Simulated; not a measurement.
# As2S3 (As2S3, deposited cell): the cost of one run

Program: an electronic-structure code. Level of theory: DFT PBE+D3(BJ), scalar-relativistic, plane waves, PAW. These are calculated values, not measurements.

### 1 The system as given

The structure is monoclinic, space group P2_1/c (No. 14). Conventional cell: a = 4.256 Å, b = 9.577 Å, c = 12.191 Å, α = 90.00°, β = 109.75°, γ = 90.00°. Around As (site symmetry 1) lie 3 S at 2.27 to 2.29 Å. As (site symmetry 1) has 3 S at 2.24 to 2.31 Å in its first shell of neighbours. S (site symmetry 1) has 2 As at 2.24 to 2.29 Å in its first shell of neighbours. S (site symmetry 1) has 2 As at 2.27 to 2.29 Å in its first shell of neighbours. S (site symmetry 1) is surrounded by 2 As at 2.29 to 2.31 Å.

Coordinates:

```xyz
20
Lattice="4.2560 0.0000 0.0000 0.0000 9.5770 0.0000 -4.1198 0.0000 11.4742" Properties=species:S:1:pos:R:3 pbc="T T T"
As    0.6202    1.8360    3.0371
As    1.5759    6.6245    2.7000
As   -0.4840    7.7410    8.4371
As   -1.4397    2.9525    8.7742
As   -1.4689    3.0763    5.5853
As    3.6650    7.8648    0.1518
As    1.6051    6.5007    5.8889
As   -3.5288    1.7122   11.3224
S     2.1482    1.1615    4.6070
S     0.0479    5.9500    1.1301
S    -2.0120    8.4155    6.8672
S     0.0883    3.6270   10.3441
S     0.0043    3.8043    3.9859
S     2.1918    8.5928    1.7512
S     0.1319    5.7727    7.4883
S    -2.0556    0.9842    9.7230
S     1.8937    2.8112    1.4038
S     0.3024    7.5997    4.3333
S    -1.7575    6.7658   10.0704
S    -0.1662    1.9773    7.1408
```

The structure rests on an entry of the Crystallography Open Database; cell or positions may have been set otherwise for this series.

### 2 Cell and atoms relaxed at 0 GPa

input.yaml reads:

```yaml
crystal:
  lattice:
    - [4.256, 0.0, 0.0]
    - [0.0, 9.577, 0.0]
    - [-4.1198151556, 0.0, 11.4741918534]
  atoms:
    - { symbol: As, position: [0.40195, 0.19171, 0.26469] }
    - { symbol: As, position: [0.59805, 0.69171, 0.23531] }
    - { symbol: As, position: [0.59805, 0.80829, 0.73531] }
    - { symbol: As, position: [0.40195, 0.30829, 0.76469] }
    - { symbol: As, position: [0.12605, 0.32122, 0.48677] }
    - { symbol: As, position: [0.87395, 0.82122, 0.01323] }
    - { symbol: As, position: [0.87395, 0.67878, 0.51323] }
    - { symbol: As, position: [0.12605, 0.17878, 0.98677] }
    - { symbol: S, position: [0.8934, 0.12128, 0.40151] }
    - { symbol: S, position: [0.1066, 0.62128, 0.09849] }
    - { symbol: S, position: [0.1066, 0.87872, 0.59849] }
    - { symbol: S, position: [0.8934, 0.37872, 0.90151] }
    - { symbol: S, position: [0.33728, 0.39723, 0.34738] }
    - { symbol: S, position: [0.66272, 0.89723, 0.15262] }
    - { symbol: S, position: [0.66272, 0.60277, 0.65262] }
    - { symbol: S, position: [0.33728, 0.10277, 0.84738] }
    - { symbol: S, position: [0.56338, 0.29354, 0.12234] }
    - { symbol: S, position: [0.43662, 0.79354, 0.37766] }
    - { symbol: S, position: [0.43662, 0.70646, 0.87766] }
    - { symbol: S, position: [0.56338, 0.20646, 0.62234] }
scf:
  occupations: { method: fixed }
output:
  forces: true
  stress: true
  eigenvalues: true
  write_density: true
  write_potential: true
  elf: true
  volumetric_format: npy
hamiltonian:
  xc: pbe
  dispersion: d3bj
basis:
  ecutwfc: 420
kpoints:
  mp_grid: { grid: [4, 4, 5] }
relax:
  f_tol: 0.003
  max_steps: 60
  cell: { stress_tol: 0.02, p_target: 0 }
```

On the command line:

```console
$ dft run input.yaml --threads 8 --pin off --max-ram 28672MiB --backend cpu --events-out ev --progress --plain --runs-dir out
```

**Question.** How long does this run take on 8 threads of Arm Neoverse N1, shared host, and how much memory does it need?

About 6.1 min, with a peak of 3.1 GiB.
